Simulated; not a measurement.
# MgH2: a trial structure relaxed

Where does this trial cell of MgH2 go when cell and atoms are let free?

Method: DFT PBE, scalar-relativistic, plane waves, PAW.

**1. The system as given**

The structure is orthorhombic, space group Cmmm (No. 65). The conventional cell has a = 7.097 Å, b = 8.720 Å, c = 14.000 Å, α = 90.00°, β = 90.00°, γ = 90.00°. Mg (site symmetry mmm) has 4 H at 1.94 Å as nearest neighbours. Mg (site symmetry mmm) is surrounded by 8 H at 2.78 to 3.18 Å. H (site symmetry m) is surrounded by 2 H at 1.77 to 2.00 Å and 1 Mg at 1.94 Å.

As a file:

```cif
data_structure
_symmetry_space_group_name_H-M 'Cmmm'
_symmetry_Int_Tables_number 65
_cell_length_a 7.0970
_cell_length_b 8.7204
_cell_length_c 14.0000
_cell_angle_alpha 90.000
_cell_angle_beta 90.000
_cell_angle_gamma 90.000
_cell_volume 866.44
loop_
_atom_site_label
_atom_site_type_symbol
_atom_site_symmetry_multiplicity
_atom_site_Wyckoff_symbol
_atom_site_fract_x
_atom_site_fract_y
_atom_site_fract_z
_atom_site_occupancy
Mg1 Mg 2 d 0.00000 0.00000 0.50000 1
Mg2 Mg 2 c 0.50000 0.00000 0.50000 1
H1 H 8 q 0.62447 0.69810 0.50000 1
```

Recipe of the guess: random sheet by layer group and Wyckoff sites. Lengths come from tabulated atomic sizes and are only a guess.

It is a sheet, periodic along a and b, with vacuum along c; volumes and pressures of the box carry no meaning, and space groups named for it are those of the box.

**2. The guess as it stands, on a coarse mesh**

Input file input.yaml:

```yaml
crystal:
  lattice:
    - [5.621685, 0.0, 0.0]
    - [-1.141944, 5.50448, 0.0]
    - [0.0, 0.0, 14.0]
  atoms:
    - { symbol: Mg, position: [0.0, 0.0, 0.5] }
    - { symbol: Mg, position: [0.5, 0.5, 0.5] }
    - { symbol: H, position: [0.92637338, 0.32257454, 0.5] }
    - { symbol: H, position: [0.07362662, 0.67742546, 0.5] }
    - { symbol: H, position: [0.67742546, 0.07362662, 0.5] }
    - { symbol: H, position: [0.32257454, 0.92637338, 0.5] }
  periodic: [true, true, false]
basis:
  ecutwfc: 420
kpoints:
  mp_grid: { grid: [4, 4, 1] }
hamiltonian:
  xc: pbe
scf:
  occupations: { method: gaussian, width: 0.1 }
  lower_state_search: "off"
output:
  forces: true
  stress: true
  eigenvalues: true
```

Command:

```
$ dft run input.yaml --threads 1 --pin off --max-ram 2560MiB --backend cpu --events-out ev --progress --plain --runs-dir out
```

The log of the run, cut to the lines that bear on the results:

```text
[...]
SCF converged after 6 iterations
Free energy (F): -3905.826781 eV
[...]
E sigma→0 (E₀):  -3905.822130 eV
Entropy (-TS):   -0.009302 eV (-1.550 meV/atom)
Fermi energy:    -2.996645 eV
[...]
--- Forces (eV/Å), atoms counted from 1 ---
  atom   1  Mg     0.00000000     0.00000000     0.00000000
  atom   2  Mg     0.00000000     0.00000000     0.00000000
  atom   3  H      0.39008729     0.07612716     0.00000000
  atom   4  H     -0.39008729    -0.07612716     0.00000000
  atom   5  H      0.00469919    -0.39741836     0.00000000
  atom   6  H     -0.00469919     0.39741836     0.00000000
[...]
--- 2D stress c σ (N/m, compression-positive) ---
       -2.061253       0.144964       0.000000
        0.144964      -2.001105       0.000000
        0.000000       0.000000       0.000000
  P = ½ c Tr σ = -2.0312 N/m
--- Band table (eV; the first three rows and the last of 7) ---
  k-point 0: bands = ["-80.0554", "-79.3739", "-46.8592", "-46.8047", "-46.7859", "-46.2542", "-46.1077", "-46.0242", "-9.2078", "-6.4477", "-4.9992", "-3.2360", "-3.0008", "-2.3742", "-0.9346 (-0.9346°)", "-0.0072 (-0.0540°)", "0.2070", "0.3833"]
[...]
  ° read free of the cell's end (the report's vacuum.weakly_bound_levels)
```

Run time: 4.9 s. Hardware: 1 thread of Arm Neoverse V2, shared host; peak memory 0.61 GiB.

From the probe: largest force 0.40 eV/Å, gap on this mesh none (metal). A cheap, loose relaxation comes first.

**3. Rough relaxation on the coarse mesh**

input.yaml, as its differences from that of step 2:

```diff
@@ -26 +26,6 @@
   eigenvalues: true
+relax:
+  adjacent_minimum: "off"
+  f_tol: 0.04
+  max_steps: 70
+  cell: { stress_2d_tol: 0.16 }
```

Command:

```
$ dft run input.yaml --threads 1 --pin off --max-ram 2560MiB --backend cpu --events-out ev --progress --plain --runs-dir out
```

The log of the run:

```text
Warning: crystal.periodic: the lattice vector that does not repeat stood 0.000° off the slab's normal, 14.000 Å along it as the deck builds it. The run solves the slab on a vector along the normal, 23.800 Å long, with every atom where it was (on the deck's vector they left 14.00 Å outside them, and the widest stretch free of ions among them is 0.00 Å). A fractional position that the run reports is one of the run's cell, which starts as this one, and not of the deck's: it goes into a deck with that cell's vectors. The slab on that cell runs as it stands in a deck that lists each atom with its symbol and moment, types crystal.periodic and leaves out crystal.checkpoint, crystal.saddle_side, crystal.structure_sha256, crystal.space_group, crystal.setting, crystal.reduce_to_primitive, crystal.supercell, crystal.defects and each atom's wyckoff. Where those keys changed the vectors of the plane, lay the indices of each lattice_plane and lattice_line anew on these rows. Along the normal they count this vector already. An outside_sphere can name other atoms there (type this run's as sites). In the order of the run's atom list the slab is: crystal.lattice: [[5.621685, 0.0, 0.0], [-1.141944, 5.50448, 0.0], [0.0, -0.0, 23.8]]; position: [0.0, 0.0, 0.2941176470588235]; position: [0.5, 0.49999999999999994, 0.2941176470588235]; position: [0.92637338, 0.32257454, 0.2941176470588235]; position: [0.07362662, 0.6774254599999999, 0.2941176470588235]; position: [0.67742546, 0.07362662, 0.2941176470588235]; position: [0.32257453999999997, 0.9263733799999999, 0.2941176470588235];
Warning: RAYON_NUM_THREADS=1 ignored (pool sized by the plan → 1); use --threads N
crystal.periodic: the lattice vector that does not repeat stood 0.000° off the slab's normal, 14.000 Å along it as the deck builds it. The run solves the slab on a vector along the normal, 23.800 Å long, with every atom where it was (on the deck's vector they left 14.00 Å outside them, and the widest stretch free of ions among them is 0.00 Å). A fractional position that the run reports is one of the run's cell, which starts as this one, and not of the deck's: it goes into a deck with that cell's vectors. The slab on that cell runs as it stands in a deck that lists each atom with its symbol and moment, types crystal.periodic and leaves out crystal.checkpoint, crystal.saddle_side, crystal.structure_sha256, crystal.space_group, crystal.setting, crystal.reduce_to_primitive, crystal.supercell, crystal.defects and each atom's wyckoff. Where those keys changed the vectors of the plane, lay the indices of each lattice_plane and lattice_line anew on these rows. Along the normal they count this vector already. An outside_sphere can name other atoms there (type this run's as sites). In the order of the run's atom list the slab is: crystal.lattice: [[5.621685, 0.0, 0.0], [-1.141944, 5.50448, 0.0], [0.0, -0.0, 23.8]]; position: [0.0, 0.0, 0.2941176470588235]; position: [0.5, 0.49999999999999994, 0.2941176470588235]; position: [0.92637338, 0.32257454, 0.2941176470588235]; position: [0.07362662, 0.6774254599999999, 0.2941176470588235]; position: [0.67742546, 0.07362662, 0.2941176470588235]; position: [0.32257453999999997, 0.9263733799999999, 0.2941176470588235];
Engine: dft, aarch64-unknown-linux-gnu
Pseudopotentials: kind: paw
Pseudopotential: Mg, paw, valence charge 10, recommended cutoff 420 eV (normal), Mg.paw
Pseudopotential: H, paw, valence charge 1, recommended cutoff 420 eV (normal), H.paw
Functional definition: PBE
  parameter kappa = 0.804
  parameter beta = 0.06672455060314922
  exchange = pbe_x(kappa = kappa, mu = beta*pi^2/3)
  correlation = pbe_c(beta = beta)
Crystal: 6 atoms, lattice volume = 736.478 Å³
Basis set: ecut = 420 eV, 14427 PW (Γ), exchange–correlation on 80×80×320 points (8 copies of the dense FFT grid, shifted against one another)
Bands: 18, of which v1, the nominal top of the filled ones, is band 12 counted from 1 (11 counted from 0)
Symmetry: 8 space group operations
Space group: Cmmm (ITA 65), of the structure as read, at distance tolerance 9.0e-5 Å
k-points: 7 of 16
Non-local potential: Mg, projectors of the file, l = 0: 3, l = 1: 2, l = 2: 1
Non-local potential: H, projectors of the file, l = 0: 2, l = 1: 1
PAW form: soft (Blöchl's): semilocal exchange-correlation on the pseudo side does not see the compensation charge
PAW one-centre angular grid: Mg, 110 points (default); XC on 64 Gauss nodes
PAW one-centre angular grid: H, 110 points (default); XC on 64 Gauss nodes
Initial density: superposition of atomic densities (neutral atoms: chi_scale 0, normalization atom), corrected by the library's trained network
Initial wavefunctions: pseudopotential atomic-orbital guess
Functional: x = pbe(κ = 0.804, μ = 0.2195149727645171), c = pbe(β = 0.06672455060314922)
SCF iter   1: F=—  HF=-3905.822578 eV  |F-HF|=—  |Δ(HF+E_count)|=         —  Δρ=1.57e-3  dr2=4.68e-2  ethr=1.77e-3  ⟨swp⟩=9.9  Hψ=889  notcnv=0
preconditioner: auto → LDOS  [insulator: Δε(μ)=0.112 eV  Ē_g=5.661 eV  σ=0.100 eV  W_gap=0.56  n_scr=48 (ndim 8)  ℏωp=3.9 eV  f_vac=0.784  D(μ)=1.43/eV (n_scr^D=4)  ε∞_Penn≈1.5  β→1.0]
SCF iter   2: F=—  HF=-3905.826429 eV  |F-HF|=—  |Δ(HF+E_count)|=   3.85e-3  Δρ=4.33e-4  dr2=3.38e-3  ethr=1.95e-4  ⟨swp⟩=2.0  Hψ=242  notcnv=0  defer=10
SCF iter   3: F=—  HF=-3905.826658 eV  |F-HF|=—  |Δ(HF+E_count)|=   2.30e-4  Δρ=9.54e-5  dr2=9.79e-5  ethr=1.41e-5  ⟨swp⟩=2.0  Hψ=164  notcnv=0  defer=10
SCF iter   4: F=—  HF=-3905.826771 eV  |F-HF|=—  |Δ(HF+E_count)|=   1.12e-4  Δρ=3.79e-5  dr2=2.21e-5  ethr=4.08e-7  ⟨swp⟩=3.0  Hψ=234  notcnv=0  defer=10
SCF iter   5: F=—  HF=-3905.826779 eV  |F-HF|=—  |Δ(HF+E_count)|=   7.91e-6  Δρ=9.18e-6  dr2=1.17e-6  ethr=9.19e-8  ⟨swp⟩=2.7  Hψ=191  notcnv=0  defer=10
SCF iter   6: F=-3905.826781 eV  HF=-3905.826781 eV  |F-HF|=1.30e-7  |Δ(HF+E_count)|=   2.15e-6  Δρ=1.92e-6  dr2=5.54e-8  ethr=4.17e-10  ⟨swp⟩=15.0  Hψ=698  notcnv=0
SCF 1 converged in 6 iterations: F = -3905.826781 eV  dr2 = 5.54e-8
relax step   1: F+E_penalty+E_count = -3905.82678090 eV  Δ(F+E_penalty+E_count) = +0.000e0 eV  max|allowed force component| = 3.974e-1 eV/Å  Δτ_max = 0.0000 Å  P = -2.031 N/m  Ω = 736.478 Å³  fix = [c, alpha, beta]  reactions: c +0.000 N/m  (6 SCF iters, dr2 threshold 1.00e-7 eV, accepted)
[... from here on, the SCF cycles and remarks between the steps are left out ...]
relax step   2: F+E_penalty+E_count = -3906.28506612 eV  Δ(F+E_penalty+E_count) = -4.583e-1 eV  max|allowed force component| = 3.829e-1 eV/Å  Δτ_max = 0.1951 Å  P = -1.817 N/m  Ω = 708.712 Å³  energy of the carried Pulay correction = +1.577e-3 eV  fix = [c, alpha, beta]  reactions: c +0.000 N/m  (8 SCF iters, dr2 threshold 6.00e-7 eV, accepted)
relax step   3: F+E_penalty+E_count = -3906.67497495 eV  Δ(F+E_penalty+E_count) = -3.899e-1 eV  max|allowed force component| = 3.906e-1 eV/Å  Δτ_max = 0.1947 Å  P = -1.626 N/m  Ω = 681.758 Å³  energy of the carried Pulay correction = +3.167e-3 eV  fix = [c, alpha, beta]  reactions: c +0.000 N/m  (7 SCF iters, dr2 threshold 6.00e-7 eV, accepted)
relax step   4: F+E_penalty+E_count = -3907.04992866 eV  Δ(F+E_penalty+E_count) = -3.750e-1 eV  max|allowed force component| = 3.116e-1 eV/Å  Δτ_max = 0.1951 Å  P = -1.253 N/m  Ω = 657.810 Å³  energy of the carried Pulay correction = +4.632e-3 eV  fix = [c, alpha, beta]  reactions: c +0.000 N/m  (6 SCF iters, dr2 threshold 6.00e-7 eV, accepted)
relax step   5: F+E_penalty+E_count = -3907.43117975 eV  Δ(F+E_penalty+E_count) = -3.813e-1 eV  max|allowed force component| = 5.026e-1 eV/Å  Δτ_max = 0.1950 Å  P = -1.002 N/m  Ω = 634.196 Å³  energy of the carried Pulay correction = +6.126e-3 eV  fix = [c, alpha, beta]  reactions: c +0.000 N/m  (7 SCF iters, dr2 threshold 6.00e-7 eV, accepted)
relax step   6: F+E_penalty+E_count = -3908.24510336 eV  Δ(F+E_penalty+E_count) = -8.139e-1 eV  max|allowed force component| = 3.867e-1 eV/Å  Δτ_max = 0.1956 Å  P = -0.148 N/m  Ω = 619.579 Å³  energy of the carried Pulay correction = +7.077e-3 eV  fix = [c, alpha, beta]  reactions: c +0.000 N/m  (8 SCF iters, dr2 threshold 6.00e-7 eV, accepted)
relax step   7: F+E_penalty+E_count = -3908.81702626 eV  Δ(F+E_penalty+E_count) = -5.719e-1 eV  max|allowed force component| = 7.165e-1 eV/Å  Δτ_max = 0.1927 Å  P = +1.790 N/m  Ω = 607.266 Å³  energy of the carried Pulay correction = +7.895e-3 eV  fix = [c, alpha, beta]  reactions: c +0.000 N/m  (6 SCF iters, dr2 threshold 6.00e-7 eV, accepted)
relax step   8: F+E_penalty+E_count = -3909.25724321 eV  Δ(F+E_penalty+E_count) = -4.402e-1 eV  max|allowed force component| = 4.286e-1 eV/Å  Δτ_max = 0.1366 Å  P = +0.596 N/m  Ω = 610.977 Å³  energy of the carried Pulay correction = +7.647e-3 eV  fix = [c, alpha, beta]  reactions: c +0.000 N/m  (7 SCF iters, dr2 threshold 6.00e-7 eV, accepted)
relax step   9: F+E_penalty+E_count = -3909.41950196 eV  Δ(F+E_penalty+E_count) = -1.623e-1 eV  max|allowed force component| = 5.208e-1 eV/Å  Δτ_max = 0.1595 Å  P = +1.761 N/m  Ω = 626.110 Å³  energy of the carried Pulay correction = +6.650e-3 eV  fix = [c, alpha, beta]  reactions: c +0.000 N/m  (7 SCF iters, dr2 threshold 6.00e-7 eV, accepted)
relax step  10: F+E_penalty+E_count = -3909.58455983 eV  Δ(F+E_penalty+E_count) = -1.651e-1 eV  max|allowed force component| = 1.876e-1 eV/Å  Δτ_max = 0.0570 Å  P = +1.074 N/m  Ω = 655.473 Å³  energy of the carried Pulay correction = +4.777e-3 eV  fix = [c, alpha, beta]  reactions: c +0.000 N/m  (7 SCF iters, dr2 threshold 6.00e-7 eV, accepted)
relax step  11: F+E_penalty+E_count = -3909.65689931 eV  Δ(F+E_penalty+E_count) = -7.234e-2 eV  max|allowed force component| = 7.084e-2 eV/Å  Δτ_max = 0.0431 Å  P = +0.468 N/m  Ω = 691.490 Å³  energy of the carried Pulay correction = +2.586e-3 eV  fix = [c, alpha, beta]  reactions: c +0.000 N/m  (5 SCF iters, dr2 threshold 6.00e-7 eV, accepted)
relax step  12: F+E_penalty+E_count = -3909.68053174 eV  Δ(F+E_penalty+E_count) = -2.363e-2 eV  max|allowed force component| = 1.269e-2 eV/Å  Δτ_max = 0.0316 Å  P = +0.095 N/m  Ω = 720.626 Å³  energy of the carried Pulay correction = +8.929e-4 eV  fix = [c, alpha, beta]  reactions: c +0.000 N/m  (5 SCF iters, dr2 threshold 6.00e-7 eV, accepted)
relax step  13: F+E_penalty+E_count = -3909.68363777 eV  Δ(F+E_penalty+E_count) = -3.106e-3 eV  max|allowed force component| = 1.137e-2 eV/Å  Δτ_max = 0.0211 Å  P = +0.007 N/m  Ω = 735.846 Å³  energy of the carried Pulay correction = +3.521e-5 eV  fix = [c, alpha, beta]  reactions: c +0.000 N/m  (8 SCF iters, accepted)
relax step  14: F+E_penalty+E_count = -3909.72150149 eV  Δ(F+E_penalty+E_count) = -3.786e-2 eV  max|allowed force component| = 1.161e-2 eV/Å  Δτ_max = 0.0000 Å  P = +0.145 N/m  Ω = 735.846 Å³  fix = [c, alpha, beta]  reactions: c +0.000 N/m  stress off target by 3.23e-1 N/m on what of the cell is left free  SCF on the basis re-selected at this cell (its energy is not comparable with the rows above)  (7 SCF iters)
relax step  15: F+E_penalty+E_count = -3909.73847697 eV  Δ(F+E_penalty+E_count) = -1.698e-2 eV  max|allowed force component| = 1.417e-2 eV/Å  Δτ_max = 0.0333 Å  P = +0.096 N/m  Ω = 762.989 Å³  energy of the carried Pulay correction = -1.586e-3 eV  fix = [c, alpha, beta]  reactions: c +0.000 N/m  (7 SCF iters, dr2 threshold 2.61e-7 eV, accepted)
relax step  16: F+E_penalty+E_count = -3909.74711526 eV  Δ(F+E_penalty+E_count) = -8.638e-3 eV  max|allowed force component| = 3.596e-2 eV/Å  Δτ_max = 0.0425 Å  P = +0.104 N/m  Ω = 793.630 Å³  energy of the carried Pulay correction = -3.311e-3 eV  fix = [c, alpha, beta]  reactions: c +0.000 N/m  (9 SCF iters, accepted)
relax step  17: F+E_penalty+E_count = -3909.75137743 eV  Δ(F+E_penalty+E_count) = -4.262e-3 eV  max|allowed force component| = 2.711e-3 eV/Å  Δτ_max = 0.0261 Å  P = +0.050 N/m  Ω = 820.373 Å³  energy of the carried Pulay correction = -4.757e-3 eV  fix = [c, alpha, beta]  reactions: c +0.000 N/m  (7 SCF iters, dr2 threshold 1.09e-7 eV, accepted)
relax step  18: F+E_penalty+E_count = -3909.75132489 eV  Δ(F+E_penalty+E_count) = +5.255e-5 eV  max|allowed force component| = 1.122e-2 eV/Å  Δτ_max = 0.0172 Å  P = +0.025 N/m  Ω = 836.162 Å³  energy of the carried Pulay correction = -5.589e-3 eV  fix = [c, alpha, beta]  reactions: c +0.000 N/m  (8 SCF iters, accepted)
relax step  19: F+E_penalty+E_count = -3909.76467483 eV  Δ(F+E_penalty+E_count) = -1.335e-2 eV  max|allowed force component| = 8.204e-3 eV/Å  Δτ_max = 0.0000 Å  P = +0.062 N/m  Ω = 836.162 Å³  fix = [c, alpha, beta]  reactions: c +0.000 N/m  stress off target by 9.69e-2 N/m on what of the cell is left free  SCF on the basis re-selected at this cell (its energy is not comparable with the rows above)  (6 SCF iters)
basis re-selected at this cell: Δ(F+E_penalty+E_count) = -1.335e-2 eV, ΔP = +0.038 N/m vs the last step (what re-selecting the basis moved, of the pressure what is left beyond the Pulay correction that the steps carried, after the strain that the cell walked since its last selection, with what the two solves' SCF thresholds leave and, on support functions, any second-order correction that the steps lacked; it is no measure of the basis error at this ecutwfc). The dense FFT grid was sized anew with the basis: this SCF ran on 48×48×160 points, the steps before it on 45×45×160, so part of this shift can come from that change (see relax.cell in the input reference). This SCF's stress stands 9.69e-2 N/m from its target on what of the cell is left free (relax.cell.stress_2d_tol is 1.60e-1 N/m) and its largest allowed force component is 8.20e-3 eV/Å (relax.f_tol is 4.00e-2 eV/Å): within both
SCF converged after 6 iterations
an eigenvalue changed by more than its tolerance at an iteration that met the thresholds in force, so the SCF went on 1 time: the last check found none over its tolerance
Free energy (F): -3909.764675 eV
Harris-Foulkes:  -3909.764675 eV  (|F-HF|=5.93e-10)
Internal energy: -3909.764675 eV  (E = F + TS)
E sigma→0 (E₀):  -3909.764675 eV
Fermi energy:    -3.182864 eV
--- Per-component energies (eV) ---
  E_band       = -920.172380
  E_kinetic    = 205.185903
  E_local      = -12288.779411  (includes V_loc(G=0)·N_el)
  E_nonlocal   = 196.239558
  E_hartree    = 5572.582831
  E_xc         = -93.082710
  E_vxc        = -119.852174  (∫ρ·V_xc dr)
  E_paw        = -586.577566  (= ΣΔE_a)
  E_vpaw       = -58.127205  (= ΣTr[D̂ρ^β])
  E_aug_tail   = -0.004808  (compensation charges beyond the density's cutoff)
  E_ewald      = 3084.671528
  E_smearing   = -0.000000  (= −TS)
  E_closure    = 0.000000  (closes the sum)
  Σ components = -3909.764675   (vs F -3909.764675, Δ=0.00e0)
--- Forces (eV/Å), atoms counted from 1 ---
  atom   1  Mg    -0.00000000     0.00000000     0.00000000
  atom   2  Mg     0.00000000     0.00000000     0.00000000
  atom   3  H     -0.00456388     0.00743223     0.00000000
  atom   4  H      0.00456388    -0.00743223     0.00000000
  atom   5  H     -0.00820435     0.00295900     0.00000000
  atom   6  H      0.00820435    -0.00295900     0.00000000
  max |Σ_I F_I| component: 1.73e-18 eV/Å
--- 2D stress c σ (N/m, compression-positive) ---
        0.069342      -0.033826       0.000000
       -0.033826       0.055307       0.000000
        0.000000       0.000000       0.000000
  P = ½ c Tr σ = 0.0623 N/m
--- Band table (eV; the first three rows and the last of 7) ---
  k-point 0: bands = ["-79.1635", "-79.1573", "-46.0657", "-46.0590", "-45.8706", "-45.8500", "-45.8415", "-45.8056", "-8.9201", "-6.4440", "-6.0178", "-4.3829", "-2.1327", "-0.8299 (-0.8299°)", "-0.3219 (-0.3260°)", "0.2897", "0.3814", "0.5557"]
  k-point 1: bands = ["-79.1628", "-79.1579", "-46.0650", "-46.0598", "-45.8611", "-45.8489", "-45.8426", "-45.8151", "-8.6625", "-6.9847", "-5.8638", "-4.7562", "-1.8228", "-0.0013 (-0.0045°)", "0.0094 (0.0094°)", "0.5745", "0.6320", "0.7834"]
  k-point 2: bands = ["-79.1619", "-79.1588", "-46.0639", "-46.0608", "-45.8473", "-45.8442", "-45.8397", "-45.8366", "-7.9433", "-7.9420", "-5.4070", "-5.4055", "-0.9067", "-0.9065", "0.7570 (0.7567°)", "0.7583", "1.6322", "1.6322"]
  k-point 6: bands = ["-79.1635", "-79.1573", "-46.0657", "-46.0590", "-45.8706", "-45.8500", "-45.8415", "-45.8056", "-8.8358", "-6.5040", "-6.2907", "-4.2331", "-1.9085", "-0.9890 (-0.9889°)", "0.2422 (0.2419°)", "0.4060 (0.4049°)", "0.8614", "1.2252"]
  ° read free of the cell's end (the report's vacuum.weakly_bound_levels)
--- Relaxed structure (17 steps of the walk, 17 accepted, 2 SCFs on fresh bases) ---
  F+E_penalty+E_count = -3909.76467483 eV   max|allowed force component| = 8.204e-3 eV/Å   (the final SCF, on the basis selected at the relaxed cell)
  cell:  # Å, volume = 836.1619 Å³
    - [6.60498607412909, -1.7317653058881581, 0.0]
    - [-3.037344259449495, 6.115504228083429, 0.0]
    - [0.0, 0.0, 23.8]
  atoms:
    - { symbol: Mg, position: [-1.988838749175234e-18, -4.7272132786147405e-18, 0.2941176470588235] }
    - { symbol: Mg, position: [0.49999999999999994, 0.4999999999999999, 0.2941176470588235] }
    - { symbol: H, position: [1.1490735110348236, 0.35077016559808233, 0.2941176470588235] }
    - { symbol: H, position: [-0.14907351103482358, 0.6492298344019175, 0.2941176470588235] }
    - { symbol: H, position: [0.6492298344019176, -0.14907351103482344, 0.2941176470588235] }
    - { symbol: H, position: [0.35077016559808216, 1.1490735110348234, 0.2941176470588235] }
```

Run time: 1.9 min. Hardware: 1 thread of Arm Neoverse V2, shared host; peak memory 0.74 GiB.

Relaxation path:

| step | energy from step 1 (eV/cell) | largest force component (eV/Å) | area (Å²) |
| --- | --- | --- | --- |
| 1 | 0.0000 | 0.3974 | 30.944 |
| 2 | -0.4583 | 0.3829 | 29.778 |
| 3 | -0.8482 | 0.3906 | 28.645 |
| 4 | -1.2231 | 0.3116 | 27.639 |
| 5 | -1.6044 | 0.5026 | 26.647 |
| 6 | -2.4183 | 0.3867 | 26.033 |
| 7 | -2.9902 | 0.7166 | 25.515 |
| 8 | -3.4305 | 0.4286 | 25.671 |
| 9 | -3.5927 | 0.5208 | 26.307 |
| 10 | -3.7578 | 0.1876 | 27.541 |
| 11 | -3.8301 | 0.0708 | 29.054 |
| 12 | -3.8538 | 0.0127 | 30.278 |
| 13 | -3.8569 | 0.0114 | 30.918 |
| 14 | -3.8947 | 0.0116 | 30.918 |
| 15 | -3.9117 | 0.0142 | 32.058 |
| 16 | -3.9203 | 0.0360 | 33.346 |
| 17 | -3.9246 | 0.0027 | 34.469 |
| 18 | -3.9245 | 0.0112 | 35.133 |
| 19 | -3.9379 | 0.0082 | 35.133 |

Step 1 is the start. The plane-wave basis is chosen anew at steps 14, 19, where the geometry repeats and the energy can jump. The program itself set the box along c to 23.8 Å, to cut off the images.

|  | before | after |
| --- | --- | --- |
| a (Å) | 5.622 | 6.828 |
| b (Å) | 5.622 | 6.828 |
| γ (°) | 101.7 | 131.1 |
| area (Å²/atom) | 5.16 | 5.86 |
| thickness between outermost nuclei (Å) | 0.00 | 0.00 |
| shortest distance (Å) | 1.767 | 1.889 |
| layer group | cmmm (No. 47) | pmmm (No. 37) |

(Continued in part 2 of 3.)
